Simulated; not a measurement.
# Ta2SiOF2: a trial structure relaxed, part 2 of 4

Where does this trial cell of Ta2SiOF2 go when cell and atoms are let free?

DFT PBE, scalar-relativistic, plane waves, PAW.

## Step 5: Spin check on a coarse mesh

Contents of input.yaml:

```yaml
crystal:
  lattice:
    - [2.9652309113, 0.0, 0.0]
    - [-1.4826154557, 2.5679652973, 0.0]
    - [0.0, 0.0, 12.8337602549]
  atoms:
    - { symbol: Ta, position: [0.0, 0.0, 0.0149621043], spin: 1.0 }
    - { symbol: Ta, position: [0.3333333333, 0.6666666667, 0.82669563], spin: 1.0 }
    - { symbol: Si, position: [0.0, 0.0, 0.4453850289] }
    - { symbol: O, position: [0.6666666667, 0.3333333333, 0.1021282519] }
    - { symbol: F, position: [0.0, 0.0, 0.7131104029] }
    - { symbol: F, position: [0.3333333333, 0.6666666667, 0.3377185519] }
basis:
  ecutwfc: 420
kpoints:
  mp_grid: { grid: [6, 6, 2] }
hamiltonian:
  xc: pbe
scf:
  occupations: { method: gaussian, width: 0.1 }
  lower_state_search: "off"
output:
  forces: true
  stress: true
  eigenvalues: true
  populations: true
magnetization:
  spin_polarized: true
```

Command:

```bash
> dft run input.yaml --threads 1 --pin off --max-ram 2560MiB --backend cpu --events-out ev --progress --plain --runs-dir out
```

What it wrote (excerpt; [...] marks lines left out):

```text
[...]
SCF converged after 30 iterations
Magnetization: 0.3443 μB (25.1721 up, 24.8279 down)
Absolute magnetization: 0.3459 μB (∫|ρ↑−ρ↓|, with the PAW one-centre terms)
Spin contamination: 0.0024 ħ² per cell (⟨S²⟩ above its minimum at these occupations)
[...]
       -0.000000      -0.066093      -0.000000
        0.000000      -0.000000       0.279701
  P = ⅓ Tr σ = 0.0492 GPa (0.492 kbar)
--- Band table (eV; the first three rows and the last of 28) ---
[...]
--- Löwdin populations: 6 sites ---
  site symbol       q [e]    m [muB]
     0     Ta     12.2054     0.1533
     1     Ta     12.5034     0.1515
     2     Si      3.4738     0.0013
     3      O      6.5842     0.0225
     4      F      7.4382     0.0043
     5      F      7.4201     0.0001
  spilling = 0.007499 (of n_electrons = 50.000000)
```

It took 53 s on 1 thread of AMD EPYC (Zen 3), shared host; peak memory 0.39 GiB.

By site:

| atom | moment in the atom's sphere (μB) | Löwdin electrons |
| --- | --- | --- |
| Ta1 | 0.06 | 12.21 |
| Ta2 | 0.06 | 12.50 |
| Si3 | 0.00 | 3.47 |
| O4 | 0.02 | 6.58 |
| F5 | 0.01 | 7.44 |
| F6 | 0.00 | 7.42 |

The Löwdin counts miss 0.37 of the 50 electrons, which the atomic orbitals do not span, so they are no charges.

The same cell is solved with trial moments on Ta. The largest site moment that stays is 0.06 μB and the cell's total 0.34 μB. The workflow keeps spin only above 0.25 μB on a site, so the next run goes without spin, although a moment survived, so a magnetic state may lie a little lower.

(Continued in part 3 of 4.)
